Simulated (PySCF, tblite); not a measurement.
# C2H4Ge: metal-cation adducts

Wanted: metal-cation adducts for C2H4Ge (`C#[C][GeH3]`).

Programs: tblite 0.8.0 and PySCF 2.14.0, with routines of our own; each step states its level. All values are computed. Atoms count from 0.

## 1. The system as given

7 atoms, charge 0, multiplicity 1; geometry from: start built from the parent or by distance geometry.

## 2. Optimising the geometry with GFN2-xTB

The job: settings as JSON, then the geometry in Å.

```
{"job": {"kind": "relax", "xc": "GFN2-xTB", "basis": "xTB"}, "charge": 0, "multiplicity": 1}
C      1.957600     0.447000     0.411400
C      0.756200     0.183100     0.213800
Ge    -1.048800    -0.249500    -0.019200
H      2.967400     0.694900     0.561700
H     -1.436300     0.120400    -1.469200
H     -1.200900    -1.774400     0.221000
H     -1.988500     0.588200     0.925900
```

On the command line:

```sh
$ OMP_NUM_THREADS=1 python redox_run.py task.json out
```

One launch serves the whole session: the jobs run in the order shown.

Output:

```text
step      E/eV     max force
  0    -221.61528    4.371
  1    -221.29185   12.162
  2    -221.74258    0.819
  3    -221.76169    0.605
  4    -221.79262    0.846
  5    -221.79798    0.461
  6    -221.80177    0.169
  7    -221.80229    0.137
  8    -221.80359    0.099
  9    -221.80412    0.106
 10    -221.80492    0.096
 11    -221.80508    0.041
 12    -221.80513    0.021
 13    -221.80517    0.032
 14    -221.80525    0.053
 15    -221.80535    0.056
 16    -221.80542    0.034
 17    -221.80545    0.016
 18    -221.80547    0.022
 19    -221.80551    0.037
 20    -221.80558    0.051
 21    -221.80568    0.048
 22    -221.80575    0.024
 23    -221.80576    0.010
 24    -221.80577    0.009
```

The steps of the relaxation: (the energy doesn't fall at every step)

```tsv
step	energy from step 0 (eV)	largest force (eV/Å)
0	0.0000	4.3714
1	0.3234	12.1625
2	-0.1273	0.8190
3	-0.1464	0.6048
4	-0.1773	0.8457
5	-0.1827	0.4610
6	-0.1865	0.1690
7	-0.1870	0.1373
8	-0.1883	0.0987
9	-0.1888	0.1058
10	-0.1896	0.0959
11	-0.1898	0.0411
12	-0.1898	0.0212
13	-0.1899	0.0318
14	-0.1900	0.0530
15	-0.1901	0.0556
16	-0.1901	0.0335
17	-0.1902	0.0164
18	-0.1902	0.0218
19	-0.1902	0.0369
20	-0.1903	0.0512
21	-0.1904	0.0478
22	-0.1905	0.0236
23	-0.1905	0.0102
24	-0.1905	0.0088
```

Distances of close pairs at the start and the end, largest changes first:

```tsv
bond	before (Å)	after (Å)	change (Å)
Ge2–H6	1.574	1.491	-0.083
Ge2–H5	1.551	1.491	-0.060
Ge2–H4	1.546	1.491	-0.055
C0–C1	1.246	1.203	-0.043
C1–Ge2	1.871	1.890	+0.020
C0–H3	1.051	1.053	+0.003
```

The final coordinates are the input of the step that follows.

## 3. Harmonic vibrations with GFN2-xTB

The job: settings as JSON, then the geometry in Å.

```
{"job": {"kind": "ir", "xc": "GFN2-xTB", "basis": "xTB"}, "charge": 0, "multiplicity": 1}
C      1.922139     0.458698     0.407573
C      0.763698     0.183526     0.236051
Ge    -1.055883    -0.249804    -0.037373
H      2.935772     0.699113     0.562016
H     -1.425271     0.085496    -1.442179
H     -1.245545    -1.708341     0.205713
H     -1.888241     0.541120     0.913636
```

Output:

```text
mode    cm-1     km/mol
  1     207.3      1.59
  2     207.4      1.60
  3     528.0     38.65
  4     542.8     97.61
  5     543.1     97.53
  6     680.2     66.08
  7     680.3     65.96
  8     775.8    356.22
  9     840.7    107.98
 10     841.5    108.21
 11    2021.9    134.50
 12    2095.5    443.25
 13    2096.2    443.20
 14    2187.5     16.96
 15    3345.9      0.01
ZPE 105.236  H(298)-E 120.810  G(298)-E 36.079 kJ/mol  S 284.19 J/(mol K)
```

Which atoms move in the most intense modes:

```tsv
cm⁻¹	km/mol	atoms
543	97.6	H4 38 %, H5 30 %, C1 13 %, H6 11 %
543	97.5	H6 42 %, H5 22 %, H4 15 %, C1 13 %
776	356.2	H6 33 %, H5 32 %, H4 32 %
841	108.0	H6 53 %, H5 25 %, H4 21 %
842	108.2	H4 45 %, H5 41 %, H6 13 %
2022	134.5	H6 34 %, H5 33 %, H4 33 %
2096	443.2	H6 65 %, H5 17 %, H4 17 %
2096	443.2	H4 49 %, H5 49 %
```

## 4. Geometry optimisation at PBE0-D3(BJ)/def2-SVP

Settings changed since step 3:

```diff
@@ -1,2 +1,2 @@
-{"job": {"kind": "ir", "xc": "GFN2-xTB", "basis": "xTB"}, "charge": 0, "multiplicity": 1}
+{"job": {"xc": "PBE0", "basis": "def2-SVP", "d3": "d3bj", "grid": 1, "kind": "geom"}, "charge": 0, "multiplicity": 1}
 C      1.922139     0.458698     0.407573
```

Output:

```text
step   0  E = -2154.85599691  max force = 0.021281
step   1  E = -2154.85865818  max force = 0.004237
step   2  E = -2154.85882504  max force = 0.000452
step   3  E = -2154.85882686  max force = 0.000030
optimisation converged
```

Run time: 6.1 s. Hardware: 1 thread of Intel Xeon Platinum 8559C, shared host.

Relaxation path:

```tsv
step	energy from step 0 (eV)	largest force component (eV/Å)
0	0.0000	1.0943
1	-0.0724	0.2179
2	-0.0770	0.0232
3	-0.0770	0.0015
```

Distances of close pairs at the start and the end, largest changes first:

```tsv
bond	before (Å)	after (Å)	change (Å)
Ge2–H4	1.491	1.535	+0.045
Ge2–H5	1.491	1.535	+0.045
Ge2–H6	1.491	1.535	+0.045
C0–H3	1.053	1.076	+0.022
C0–C1	1.203	1.216	+0.013
C1–Ge2	1.890	1.901	+0.011
```

The next job starts from the end point, and lists it.

```tsv
at the end point	value
point group (found at 0.08 Å tolerance)	C3v
rotational constants (GHz, main isotopes)	79.132, 3.541, 3.541
dipole moment (D)	0.01
```

## 5. Harmonic vibrations (C₂H₄Ge): PBE0-D3(BJ)/def2-SVP

The job: settings as JSON, then the geometry in Å.

```
{"job": {"xc": "PBE0", "basis": "def2-SVP", "d3": "d3bj", "grid": 2, "kind": "hessian"}, "charge": 0, "multiplicity": 1}
C      1.940108     0.451887     0.417345
C      0.769061     0.177217     0.239497
Ge    -1.062465    -0.247822    -0.040547
H      2.975993     0.695196     0.574483
H     -1.436488     0.102637    -1.487892
H     -1.265878    -1.749053     0.209151
H     -1.916342     0.571325     0.937942
```

Output:

```text
coarse grid: 27664 points
cycle   1  E = -2154.8233086932  dE = -4.882e-01  |g| = 4.527e-01  |ddm| = 2.820e+00
cycle   2  E = -2154.8193732756  dE =  3.935e-03  |g| = 4.839e-01  |ddm| = 8.468e-01
cycle   3  E = -2154.8582949249  dE = -3.892e-02  |g| = 4.661e-02  |ddm| = 4.516e-01
cycle   4  E = -2154.8583436838  dE = -4.876e-05  |g| = 4.282e-02  |ddm| = 6.308e-02
cycle   5  E = -2154.8588229666  dE = -4.793e-04  |g| = 4.108e-03  |ddm| = 3.419e-02
cycle   6  E = -2154.8588265747  dE = -3.608e-06  |g| = 9.925e-04  |ddm| = 4.943e-03
final grid: 56944 points
cycle   7  E = -2154.8588145533  dE = -2.232e-08  |g| = 9.588e-04  |ddm| = 2.052e-03
cycle   8  E = -2154.8588145294  dE =  2.394e-08  |g| = 9.947e-04  |ddm| = 1.997e-03
cycle   9  E = -2154.8588147938  dE = -2.644e-07  |g| = 2.743e-04  |ddm| = 1.061e-03
cycle  10  E = -2154.8588148131  dE = -1.928e-08  |g| = 1.208e-05  |ddm| = 2.037e-04
cycle  11  E = -2154.8588148131  dE = -3.502e-11  |g| = 2.907e-06  |ddm| = 1.153e-05
converged SCF energy = -2154.8588148131

mode    cm-1
  1     229.8
  2     229.9
  3     525.1
  4     627.0
  5     627.2
  6     739.5
  7     739.5
  8     848.2
  9     886.2
 10     886.4
 11    2167.8
 12    2179.1
 13    2179.3
 14    2182.7
 15    3476.1
ZPE 110.798  H(298)-E 125.713  G(298)-E 42.018 kJ/mol  S 280.71 J/(mol K)
```

Run time: 43 s. Hardware: 1 thread of Intel Xeon Platinum 8559C, shared host; peak memory 1.1 GiB.

Zero-point energy 110.80 kJ/mol (xTB gave 105.24).

## 6. Single point (C₂H₄Ge): wB97X-D3(BJ)/def2-TZVP

Geometry: PBE0-D3(BJ)/def2-SVP.

Settings changed since step 5:

```diff
@@ -1,2 +1,2 @@
-{"job": {"xc": "PBE0", "basis": "def2-SVP", "d3": "d3bj", "grid": 2, "kind": "hessian"}, "charge": 0, "multiplicity": 1}
+{"job": {"kind": "sp", "xc": "wB97X", "basis": "def2-TZVP", "d3": "d3bj", "grid": 2}, "charge": 0, "multiplicity": 1}
 C      1.940108     0.451887     0.417345
```

Output:

```text
coarse grid: 27664 points
cycle   1  E = -2155.5146827762  dE = -4.980e-01  |g| = 6.600e-01  |ddm| = 2.494e+00
cycle   2  E = -2155.5305158132  dE = -1.583e-02  |g| = 6.550e-01  |ddm| = 7.261e-01
cycle   3  E = -2155.5623138095  dE = -3.180e-02  |g| = 2.962e-02  |ddm| = 4.349e-01
cycle   4  E = -2155.5625838028  dE = -2.700e-04  |g| = 1.298e-02  |ddm| = 8.568e-02
cycle   5  E = -2155.5626344376  dE = -5.063e-05  |g| = 2.227e-03  |ddm| = 2.681e-02
cycle   6  E = -2155.5626361205  dE = -1.683e-06  |g| = 9.781e-04  |ddm| = 5.189e-03
final grid: 56944 points
cycle   7  E = -2155.5626379488  dE =  7.869e-08  |g| = 1.210e-03  |ddm| = 1.621e-03
cycle   8  E = -2155.5626376791  dE =  2.697e-07  |g| = 1.630e-03  |ddm| = 1.335e-03
cycle   9  E = -2155.5626382865  dE = -6.074e-07  |g| = 5.789e-05  |ddm| = 7.851e-04
cycle  10  E = -2155.5626382870  dE = -5.225e-10  |g| = 2.031e-05  |ddm| = 7.354e-05
converged SCF energy = -2155.5626382870
```

Wall time 3 s (1 thread of Intel Xeon Platinum 8559C, shared host).

## 7. Relaxing the molecule with GFN2-xTB

This step treats C₂H₄AlGe+, `C#[C][GeH3].[Al+]`.

The job: settings as JSON, then the geometry in Å.

```
{"job": {"kind": "relax", "xc": "GFN2-xTB", "basis": "xTB"}, "charge": 1, "multiplicity": 1}
C      1.956400     0.445800     0.412100
C      0.758300     0.185900     0.216500
Ge    -1.045000    -0.255400    -0.037400
H      2.973500     0.709800     0.553900
H     -1.439700     0.098800    -1.476600
H     -1.276900    -1.750800     0.200400
H     -1.915900     0.577200     0.926900
Al     0.799400    -0.727300     2.065100
```

Output:

```text
step      E/eV     max force
  0    -237.21948    3.102
  1    -237.26819    5.755
  2    -237.44216    0.785
  3    -237.46938    0.564
  4    -237.48912    0.351
  5    -237.50072    0.375
  6    -237.52293    0.510
  7    -237.54489    0.449
  8    -237.56479    0.399
  9    -237.58021    0.419
 10    -237.60399    0.476
 11    -237.62884    0.618
 12    -237.65085    0.661
 13    -237.66340    0.281
 14    -237.67577    0.387
 15    -237.69096    0.737
 16    -237.70797    0.509
 17    -237.72008    0.596
 18    -237.72669    0.217
 19    -237.72938    0.145
 20    -237.73108    0.128
 21    -237.73355    0.153
 22    -237.73498    0.130
 23    -237.73613    0.127
 24    -237.73677    0.092
 25    -237.73735    0.080
 26    -237.73807    0.152
 27    -237.73902    0.208
 28    -237.73996    0.202
 29    -237.74060    0.115
 30    -237.74094    0.054
 31    -237.74113    0.044
 32    -237.74129    0.071
 33    -237.74151    0.075
 34    -237.74182    0.058
 35    -237.74222    0.078
 36    -237.74257    0.066
 37    -237.74274    0.032
 38    -237.74280    0.021
 39    -237.74284    0.023
 40    -237.74289    0.027
 41    -237.74296    0.034
 42    -237.74302    0.028
 43    -237.74305    0.014
 44    -237.74306    0.013
 45    -237.74308    0.012
 46    -237.74310    0.020
 47    -237.74312    0.022
 48    -237.74314    0.014
 49    -237.74315    0.010
```

The steps of the relaxation: (not every step is listed)

```tsv
step	energy from step 0 (eV)	largest force (eV/Å)
0	0.0000	3.1019
1	-0.0487	5.7552
2	-0.2227	0.7852
3	-0.2499	0.5643
4	-0.2696	0.3510
5	-0.2812	0.3753
6	-0.3034	0.5101
7	-0.3254	0.4490
8	-0.3453	0.3990
11	-0.4094	0.6178
14	-0.4563	0.3865
17	-0.5006	0.5957
20	-0.5116	0.1279
23	-0.5166	0.1266
26	-0.5186	0.1517
29	-0.5211	0.1154
32	-0.5218	0.0706
35	-0.5227	0.0784
38	-0.5233	0.0212
41	-0.5235	0.0336
44	-0.5236	0.0131
45	-0.5236	0.0120
46	-0.5236	0.0201
47	-0.5236	0.0218
48	-0.5237	0.0141
49	-0.5237	0.0100
```

Distances of close pairs at the start and the end, largest changes first:

```tsv
bond	before (Å)	after (Å)	change (Å)
C0–Al7	2.334	3.051	+0.717
C1–Ge2	1.874	1.999	+0.125
Ge2–Al7	2.836	2.724	-0.113
C1–Al7	2.062	2.164	+0.101
Ge2–H4	1.534	1.509	-0.025
C0–C1	1.241	1.222	-0.019
Ge2–H6	1.543	1.525	-0.018
Ge2–H5	1.532	1.526	-0.006
```

The final coordinates are the input of the step that follows.

## 8. Harmonic vibrations with GFN2-xTB

The job: settings as JSON, then the geometry in Å.

```
{"job": {"kind": "ir", "xc": "GFN2-xTB", "basis": "xTB"}, "charge": 1, "multiplicity": 1}
C      1.990195     0.506774     0.257701
C      0.863870     0.083237     0.471866
Ge    -1.029374    -0.253622    -0.074088
H      2.978213     0.863935     0.115967
H     -1.264366     0.226458    -1.484924
H     -1.134394    -1.749123     0.210535
H     -1.763366     0.448687     1.063945
Al     0.169266    -0.842450     2.299912
```

Output:

```text
mode    cm-1     km/mol
  1     140.0      9.51
  2     187.0      4.60
  3     195.0      2.16
  4     259.9      5.95
  5     355.2     15.60
  6     406.2     64.51
  7     457.9    109.85
  8     536.1     55.96
  9     658.7    140.70
 10     683.9     14.28
 11     707.0     66.29
 12     724.2     11.63
 13     787.9     74.56
 14    1770.6     38.86
 15    1837.3    143.16
 16    1944.4    267.26
 17    2027.3     88.24
 18    3267.7     89.99
ZPE 101.362  H(298)-E 121.641  G(298)-E 20.345 kJ/mol  S 339.75 J/(mol K)
```

The strongest bands and the atoms that carry them (share of the mass-weighted mode):

```tsv
cm⁻¹	km/mol	atoms
458	109.8	H4 30 %, H5 22 %, H6 21 %, C1 14 %
659	140.7	H4 45 %, H6 18 %, H5 18 %, H3 11 %
707	66.3	H3 74 %, C0 16 %
788	74.6	H6 49 %, H5 49 %
1837	143.2	H6 51 %, H5 47 %
1944	267.3	H4 85 %
2027	88.2	C1 53 %, C0 38 %
3268	90.0	H3 87 %, C0 12 %
```

## 9. Geometry optimisation at PBE0-D3(BJ)/def2-SVP

This step treats C2H4AlGe+, `C#[C][GeH3].[Al+]`.

Settings changed since step 8:

```diff
@@ -1,2 +1,2 @@
-{"job": {"kind": "ir", "xc": "GFN2-xTB", "basis": "xTB"}, "charge": 1, "multiplicity": 1}
+{"job": {"xc": "PBE0", "basis": "def2-SVP", "d3": "d3bj", "grid": 1, "kind": "geom"}, "charge": 1, "multiplicity": 1}
 C      1.990195     0.506774     0.257701
```

Output:

```text
step   0  E = -2396.82860155  max force = 0.022042
step   1  E = -2396.83655476  max force = 0.007813
step   2  E = -2396.83933336  max force = 0.006275
step   3  E = -2396.84018012  max force = 0.003181
step   4  E = -2396.84031035  max force = 0.001411
step   5  E = -2396.84033995  max force = 0.000708
step   6  E = -2396.84034759  max force = 0.000341
optimisation converged
```

It took 19 s on 1 thread of Intel Xeon Platinum 8559C, shared host.

Along the way:

```tsv
step	energy from step 0 (eV)	largest force component (eV/Å)
0	0.0000	1.1334
1	-0.2164	0.4018
2	-0.2920	0.3227
3	-0.3151	0.1636
4	-0.3186	0.0726
5	-0.3194	0.0364
6	-0.3196	0.0175
```

Distances of close pairs at the start and the end, largest changes first:

```tsv
bond	before (Å)	after (Å)	change (Å)
Ge2–Al7	2.724	3.432	+0.708
C1–Al7	2.164	2.376	+0.213
C1–Ge2	1.999	1.976	-0.023
C0–H3	1.060	1.083	+0.023
Ge2–H4	1.509	1.524	+0.016
C0–C1	1.222	1.228	+0.006
Ge2–H5	1.526	1.531	+0.005
Ge2–H6	1.525	1.531	+0.005
```

The next job starts from the end point, and lists it.

```tsv
at the end point	value
rotational constants (GHz, main isotopes)	6.143, 1.880, 1.467
```

## 10. Harmonic vibrations (C₂H₄AlGe+): PBE0-D3(BJ)/def2-SVP

The job: settings as JSON, then the geometry in Å.

```
{"job": {"xc": "PBE0", "basis": "def2-SVP", "d3": "d3bj", "grid": 2, "kind": "hessian"}, "charge": 1, "multiplicity": 1}
C      1.909516     0.432773     0.450480
C      0.735940     0.071884     0.447500
Ge    -1.103777    -0.231720    -0.206663
H      2.947752     0.738389     0.484266
H     -1.069157     0.303619    -1.633604
H     -1.314222    -1.743684    -0.085367
H     -1.994766     0.550799     0.761075
Al     0.706240    -0.821016     2.649405
```

Output:

```text
coarse grid: 34016 points
cycle   1  E = -2396.8019155879  dE = -2.553e-01  |g| = 4.405e-01  |ddm| = 2.877e+00
cycle   2  E = -2396.8066681854  dE = -4.753e-03  |g| = 4.623e-01  |ddm| = 1.065e+00
cycle   3  E = -2396.8398412804  dE = -3.317e-02  |g| = 3.864e-02  |ddm| = 3.947e-01
cycle   4  E = -2396.8401526797  dE = -3.114e-04  |g| = 2.604e-02  |ddm| = 6.838e-02
cycle   5  E = -2396.8403096466  dE = -1.570e-04  |g| = 1.177e-02  |ddm| = 3.028e-02
cycle   6  E = -2396.8403453810  dE = -3.573e-05  |g| = 2.810e-03  |ddm| = 1.237e-02
cycle   7  E = -2396.8403475554  dE = -2.174e-06  |g| = 3.440e-04  |ddm| = 3.226e-03
final grid: 68832 points
cycle   8  E = -2396.8403390535  dE = -9.988e-09  |g| = 3.354e-04  |ddm| = 7.639e-04
cycle   9  E = -2396.8403390341  dE =  1.938e-08  |g| = 4.400e-04  |ddm| = 6.682e-04
cycle  10  E = -2396.8403390759  dE = -4.181e-08  |g| = 1.266e-04  |ddm| = 4.033e-04
cycle  11  E = -2396.8403390802  dE = -4.303e-09  |g| = 1.148e-05  |ddm| = 1.164e-04
cycle  12  E = -2396.8403390803  dE = -5.048e-11  |g| = 2.062e-06  |ddm| = 1.563e-05
converged SCF energy = -2396.8403390803

mode    cm-1
  1     -84.2
  2      72.9
  3     144.9
  4     223.4
  5     247.0
  6     449.8
  7     593.4
  8     628.4
  9     762.1
 10     816.8
 11     826.8
 12     856.1
 13     872.7
 14    2083.6
 15    2199.8
 16    2209.6
 17    2236.4
 18    3410.0
ZPE 111.959  H(298)-E 132.778  G(298)-E 28.632 kJ/mol  S 349.31 J/(mol K)
```

Run time: 96 s. Hardware: 1 thread of Intel Xeon Platinum 8559C, shared host; peak memory 1.5 GiB.

Zero-point energy 111.96 kJ/mol (xTB gave 101.36). The log holds an imaginary mode, so this geometry is no minimum and the value is not that of one.

## 11. Geometry optimisation at PBE0-D3(BJ)/def2-SVP

This step treats C₂H₄AlGe+, `C#[C][GeH3].[Al+]`.

The job: settings as JSON, then the geometry in Å.

```
{"job": {"xc": "PBE0", "basis": "def2-SVP", "d3": "d3bj", "grid": 1, "kind": "geom"}, "charge": 1, "multiplicity": 1}
C      1.912230     0.423451     0.446875
C      0.737812     0.065261     0.445277
Ge    -1.103734    -0.232123    -0.206977
H      2.951321     0.726311     0.479352
H     -1.108615     0.439484    -1.583768
H     -1.272604    -1.759380    -0.218241
H     -1.999731     0.440754     0.846455
Al     0.704053    -0.812748     2.652953
```

Output:

```text
step   0  E = -2396.84030705  max force = 0.002435
step   1  E = -2396.83002048  max force = 0.053475
step   2  E = -2396.83768024  max force = 0.023079
step   3  E = -2396.83977816  max force = 0.011054
step   4  E = -2396.84030093  max force = 0.002922
step   5  E = -2396.84035701  max force = 0.000290
step   6  E = -2396.84036112  max force = 0.000133
optimisation converged
```

Run time: 22 s. Hardware: 1 thread of Intel Xeon Platinum 8559C, shared host.

The steps of the relaxation: (the energy doesn't fall at every step)

```tsv
step	energy from step 0 (eV)	largest force component (eV/Å)
0	0.0000	0.1252
1	0.2799	2.7498
2	0.0715	1.1868
3	0.0144	0.5684
4	0.0002	0.1503
5	-0.0014	0.0149
6	-0.0015	0.0068
```

Distances of close pairs at the start and the end, largest changes first:

```tsv
bond	before (Å)	after (Å)	change (Å)
C1–Al7	2.376	2.384	+0.008
Ge2–H4	1.532	1.524	-0.008
Ge2–H5	1.537	1.530	-0.006
Ge2–H6	1.538	1.532	-0.006
C1–Ge2	1.976	1.975	-0.001
C0–H3	1.083	1.083	-0.000
C0–C1	1.228	1.228	-0.000
```

The final coordinates are the input of the step that follows.

```tsv
at the end point	value
point group (found at 0.08 Å tolerance)	C1
rotational constants (GHz, main isotopes)	6.153, 1.874, 1.464
```

## 12. Harmonic vibrations (C2H4AlGe+): PBE0-D3(BJ)/def2-SVP

The job: settings as JSON, then the geometry in Å.

```
{"job": {"xc": "PBE0", "basis": "def2-SVP", "d3": "d3bj", "grid": 2, "kind": "hessian"}, "charge": 1, "multiplicity": 1}
C      1.912816     0.425772     0.429397
C      0.738322     0.067897     0.432067
Ge    -1.107636    -0.240204    -0.198696
H      2.951399     0.730120     0.456401
H     -1.133281     0.414574    -1.574955
H     -1.273214    -1.761363    -0.195130
H     -1.992414     0.435521     0.853348
Al     0.724793    -0.781241     2.659496
```

Output:

```text
coarse grid: 34016 points
cycle   1  E = -2396.8019113532  dE = -2.561e-01  |g| = 4.405e-01  |ddm| = 2.878e+00
cycle   2  E = -2396.8067192122  dE = -4.808e-03  |g| = 4.622e-01  |ddm| = 1.065e+00
cycle   3  E = -2396.8398623108  dE = -3.314e-02  |g| = 3.832e-02  |ddm| = 3.945e-01
cycle   4  E = -2396.8401759564  dE = -3.136e-04  |g| = 2.534e-02  |ddm| = 6.798e-02
cycle   5  E = -2396.8403231320  dE = -1.472e-04  |g| = 1.179e-02  |ddm| = 2.974e-02
cycle   6  E = -2396.8403588937  dE = -3.576e-05  |g| = 2.825e-03  |ddm| = 1.232e-02
cycle   7  E = -2396.8403610875  dE = -2.194e-06  |g| = 3.444e-04  |ddm| = 3.216e-03
final grid: 68832 points
cycle   8  E = -2396.8403594939  dE = -1.000e-08  |g| = 3.376e-04  |ddm| = 7.876e-04
cycle   9  E = -2396.8403594725  dE =  2.137e-08  |g| = 4.498e-04  |ddm| = 6.727e-04
cycle  10  E = -2396.8403595166  dE = -4.408e-08  |g| = 1.299e-04  |ddm| = 4.122e-04
cycle  11  E = -2396.8403595212  dE = -4.547e-09  |g| = 1.153e-05  |ddm| = 1.196e-04
cycle  12  E = -2396.8403595212  dE = -3.274e-11  |g| = 2.050e-06  |ddm| = 1.583e-05
converged SCF energy = -2396.8403595212

mode    cm-1
  1     -86.1
  2      71.6
  3     144.8
  4     223.8
  5     243.2
  6     450.2
  7     593.2
  8     628.3
  9     760.2
 10     815.6
 11     826.3
 12     856.2
 13     872.7
 14    2084.4
 15    2198.8
 16    2210.7
 17    2237.1
 18    3411.9
ZPE 111.942  H(298)-E 132.774  G(298)-E 28.594 kJ/mol  S 349.42 J/(mol K)
```

Wall time 89 s (1 thread of Intel Xeon Platinum 8559C, shared host); peak memory 1.5 GiB.

Zero-point energy 111.94 kJ/mol (xTB gave 101.36). The log holds an imaginary mode, so this geometry is no minimum and the value is not that of one.

## 13. Single point (C₂H₄AlGe+): wB97X-D3(BJ)/def2-TZVP

Geometry: PBE0-D3(BJ)/def2-SVP.

Settings changed since step 12:

```diff
@@ -1,2 +1,2 @@
-{"job": {"xc": "PBE0", "basis": "def2-SVP", "d3": "d3bj", "grid": 2, "kind": "hessian"}, "charge": 1, "multiplicity": 1}
+{"job": {"kind": "sp", "xc": "wB97X", "basis": "def2-TZVP", "d3": "d3bj", "grid": 2}, "charge": 1, "multiplicity": 1}
 C      1.912816     0.425772     0.429397
```

Output:

```text
coarse grid: 34016 points
cycle   1  E = -2397.7001371185  dE = -2.617e-01  |g| = 6.727e-01  |ddm| = 2.389e+00
cycle   2  E = -2397.7276725129  dE = -2.754e-02  |g| = 6.596e-01  |ddm| = 9.925e-01
cycle   3  E = -2397.7578594222  dE = -3.019e-02  |g| = 3.837e-02  |ddm| = 4.308e-01
cycle   4  E = -2397.7582898560  dE = -4.304e-04  |g| = 1.703e-02  |ddm| = 1.078e-01
cycle   5  E = -2397.7583510392  dE = -6.118e-05  |g| = 9.556e-03  |ddm| = 3.419e-02
cycle   6  E = -2397.7583750245  dE = -2.399e-05  |g| = 2.325e-03  |ddm| = 9.653e-03
cycle   7  E = -2397.7583775914  dE = -2.567e-06  |g| = 6.803e-04  |ddm| = 4.055e-03
final grid: 68832 points
cycle   8  E = -2397.7583682971  dE = -4.179e-07  |g| = 4.784e-04  |ddm| = 1.664e-03
cycle   9  E = -2397.7583684189  dE = -1.219e-07  |g| = 3.865e-04  |ddm| = 8.677e-04
cycle  10  E = -2397.7583684597  dE = -4.075e-08  |g| = 1.370e-04  |ddm| = 3.171e-04
cycle  11  E = -2397.7583684843  dE = -2.468e-08  |g| = 9.355e-05  |ddm| = 3.217e-04
cycle  12  E = -2397.7583684903  dE = -5.904e-09  |g| = 2.067e-05  |ddm| = 1.936e-04
converged SCF energy = -2397.7583684903
```

Run time: 6.1 s. Hardware: 1 thread of Intel Xeon Platinum 8559C, shared host.

[end of part 1 of 4]
